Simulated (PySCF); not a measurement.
# C₃ClN₂O₃−: runs on many settings, part 2 of 2

PySCF 2.14.0. Atoms count from 0. The steps go on from the part before.

### 6 Ultraviolet spectrum: HSE06/def2-SVPD

The job: settings as JSON, then the geometry in Å.

```
{"job": {"kind": "uv", "xc": "HSE06", "basis": "def2-SVPD", "nstates": 25, "ntriplets": 0, "tda": true}, "charge": -1, "multiplicity": 1}
O     -2.425463    -0.935066    -0.952726
C     -1.900324     0.058018    -0.465482
O     -2.330631     1.166930    -0.178717
C     -0.341180    -0.136321    -0.139072
N      0.320454    -1.230445    -0.353945
O      1.623105    -0.987714     0.062492
C      1.592734     0.276457     0.497823
Cl     3.023144     0.939866     1.094471
N      0.451722     0.854268     0.409978
```

Method: TDA HSE06/def2-SVPD, vertical, gas phase, core orbitals frozen in the response.

Standard output:

```text
coarse grid: 10264 points
cycle   1  E = -908.2955650147  dE =  1.946e+00  |g| = 1.153e+00  |ddm| = 5.009e+00
cycle   2  E = -902.1243425757  dE =  6.171e+00  |g| = 3.853e+00  |ddm| = 1.021e+01
cycle   3  E = -908.3638237733  dE = -6.239e+00  |g| = 8.560e-01  |ddm| = 9.661e+00
cycle   4  E = -908.5449966609  dE = -1.812e-01  |g| = 3.135e-01  |ddm| = 1.512e+00
cycle   5  E = -908.5545146136  dE = -9.518e-03  |g| = 2.680e-01  |ddm| = 8.279e-01
cycle   6  E = -908.5690875695  dE = -1.457e-02  |g| = 7.559e-02  |ddm| = 4.752e-01
cycle   7  E = -908.5701713845  dE = -1.084e-03  |g| = 2.823e-02  |ddm| = 1.909e-01
cycle   8  E = -908.5703159779  dE = -1.446e-04  |g| = 1.354e-02  |ddm| = 5.632e-02
cycle   9  E = -908.5703515113  dE = -3.553e-05  |g| = 4.113e-03  |ddm| = 1.827e-02
cycle  10  E = -908.5703553478  dE = -3.836e-06  |g| = 1.337e-03  |ddm| = 6.822e-03
final grid: 100984 points
cycle  11  E = -908.6959021538  dE = -1.755e-05  |g| = 4.579e-03  |ddm| = 7.829e-02
cycle  12  E = -908.6958927080  dE =  9.446e-06  |g| = 8.206e-03  |ddm| = 2.134e-02
cycle  13  E = -908.6959065420  dE = -1.383e-05  |g| = 1.452e-03  |ddm| = 1.521e-02
cycle  14  E = -908.6959069521  dE = -4.101e-07  |g| = 3.317e-04  |ddm| = 1.872e-03
cycle  15  E = -908.6959073298  dE = -3.777e-07  |g| = 1.362e-04  |ddm| = 6.952e-04
cycle  16  E = -908.6959069750  dE =  3.548e-07  |g| = 5.908e-05  |ddm| = 2.771e-04
cycle  17  E = -908.6959069757  dE = -6.999e-10  |g| = 1.729e-05  |ddm| = 8.344e-05
converged SCF energy = -908.6959069757

Static polarisability (au): isotropic 78.737, principal 48.452 76.448 111.313

Singlet excitations
state   eV       nm        f      main configurations
  1   3.7656    329.3   0.00002   H->L 0.97
  2   3.8890    318.8   0.00006   H-1->L 0.98
  3   4.3178    287.1   0.00763   H-2->L 0.99
  4   4.6236    268.2   0.01612   H->L+1 0.99
  5   4.7841    259.2   0.00314   H-1->L+1 0.99
  6   4.9773    249.1   0.00006   H-2->L+1 0.98
  7   5.0148    247.2   0.00000   H->L+2 0.91
  8   5.2297    237.1   0.00014   H-1->L+2 0.95
  9   5.6276    220.3   0.00010   H->L+3 0.98
 10   5.7527    215.5   0.00713   H-4->L 0.98
 11   5.8009    213.7   0.00921   H-1->L+3 0.98
 12   5.9855    207.1   0.03269   H-2->L+2 0.90
 13   5.9978    206.7   0.00010   H-2->L+3 0.98
 14   6.2836    197.3   0.00421   H->L+4 0.92
 15   6.3518    195.2   0.00379   H->L+5 0.88
 16   6.4378    192.6   0.00021   H->L+6 0.98
 17   6.4653    191.8   0.00748   H-1->L+4 0.79, H-1->L+5 0.17
 18   6.5098    190.5   0.00395   H-1->L+5 0.76, H-1->L+4 0.19
 19   6.5143    190.3   0.00085   H-3->L+1 0.95
 20   6.6192    187.3   0.00001   H-1->L+6 0.98
 21   6.6380    186.8   0.00011   H-2->L+4 0.75, H-2->L+5 0.19
 22   6.7070    184.9   0.00004   H-2->L+5 0.75, H-2->L+4 0.22
 23   6.7270    184.3   0.06806   H->L+7 0.48, H-3->L 0.35
 24   6.7642    183.3   0.08091   H->L+7 0.36, H-3->L 0.31, H-4->L+1 0.13
 25   6.8336    181.4   0.00710   H-2->L+6 0.90
```

It took 57 s on 1 thread of Arm Neoverse V1, shared host; peak memory 0.92 GiB.

The orbitals next to the gap, with their largest atomic shares:

| orbital | eV | atoms |
| --- | --- | --- |
| HOMO−3 | -4.34 | N4 36 %, C3 15 %, Cl7 14 % |
| HOMO−2 | -2.41 | O0 44 %, O2 42 %, C1 13 % |
| HOMO−1 | -2.25 | O2 48 %, O0 22 %, C3 14 % |
| HOMO | -2.04 | O0 57 %, O2 30 %, C1 7 % |
| LUMO | 2.13 | C6 25 %, N4 18 %, O5 17 % |
| LUMO+1 | 2.65 | Cl7 74 %, C6 17 % |
| LUMO+2 | 3.71 | C3 22 %, N8 21 %, N4 13 % |

With each of the 25 states as a Gaussian band of 0.4 eV half-width at 1/e, the curve within the window shown has maxima at 271 nm (ε 950), 185 nm (ε 6,800) L/(mol cm). Beyond the last state computed it falls off for lack of states. The curve at chosen wavelengths:

nm, ε (L/mol/cm) and a bar:
```
      174       2584 ############
      183       6660 ##############################
      191       5287 ########################
      200       2802 #############
      209       2194 ##########
      217       1559 #######
      226        706 ###
      235        281 #
      243        283 #
      252        529 ##
      261        812 ####
      269        939 ####
      278        894 ####
      287        715 ###
      296        499 ##
      304        330 #
      313        189 #
      322        100 
      330         53 
      339         25 
      348         11 
      356          6 
      365          3 
      374          1 
      382          1 
      391          0
```

Further results of this job:

| property | computed |
| --- | --- |
| polarisability (Å³) | 11.67 |
| HOMO–LUMO gap (eV) | 4.17 |
| −ε(HOMO) (eV) | 2.04 |

### 7 Side by side: spin-spin couplings

Couplings (Hz), each a mean over the pairs like the one named, with basis size and wall time:

| run | C1–C3 | O5–C6 | N4–O5 | O0–C1 | O0–C3 | C3–N8 | C3–N4 | functions | time |
| --- | --- | --- | --- | --- | --- | --- | --- | --- | --- |
| KT3/6-31G | 37.8 | 51.0 | -37.2 | 23.5 | -12.5 | 13.5 | 13.3 | 85 | 18 s |
| PBE/pcseg-1 in chloroform | 60.9 | 40.5 | -37.4 | 8.6 | -15.1 | 5.1 | 2.9 | 130 | 20 s |

### 8 Outcome

The summary covers parts 1 to 2.

| quantity | value |
| --- | --- |
| largest coupling of the table (KT3/6-31G) | 1J(O,C) O5–C6, 51.0 Hz |
| 13C shifts against TMS (PBE0/aug-cc-pVDZ) | 173.3, 161.7, 150.7 ppm |
| 17O shifts against H2O (PBE0/aug-cc-pVDZ, means over atoms taken as alike) | 378.5, 295.5 ppm |
| 15N shifts against NH3 (PBE0/aug-cc-pVDZ) | 385.0, 267.0 ppm |
| shieldings of Cl (PBE0/aug-cc-pVDZ) | Cl7 790.0 ppm |
| lowest singlet (HSE06/def2-SVPD) | 3.77 eV (329 nm), f = 0.000 |
| brightest single state of those computed | state 24, 6.76 eV, f = 0.081 |
| range of J(C1,C3), mean over like pairs | 37.8 to 60.9 Hz |
| property runs in this session | 5, of which 0 failed and 1 gave unsound results |

In words: Single values in the summary come from the first sound run of each kind (KT3/6-31G; PBE0/aug-cc-pVDZ; HSE06/def2-SVPD), which need not be the best level. Of the pairs tabulated at KT3/6-31G, O5–C6 couples most strongly (51.0 Hz; Fermi contact 44.4 Hz). Couplings across rotatable bonds belong to this one conformer; where others are populated, the observed values are averages. At PBE0/aug-cc-pVDZ: Shielding is most anisotropic at Cl7 (span 480 ppm, paramagnetic term -356 ppm). NICS(1)zz of -22 ppm above the planar ring from C3 marks a diatropic (aromatic) ring current. The lowest singlet, at 3.77 eV, is HOMO→LUMO 0.97 and is dark; of the 25 states computed, the strongest absorption comes from state 24 at 6.76 eV. The lowest singlet lies above −ε(HOMO); no detachment energy was computed, so the anion's states may not be bound. The coupling C1–C3, as a mean over pairs of its kind, runs from 37.8 Hz (KT3/6-31G) to 60.9 Hz (PBE/pcseg-1 in chloroform). Couplings from bases without tight functions are rough.
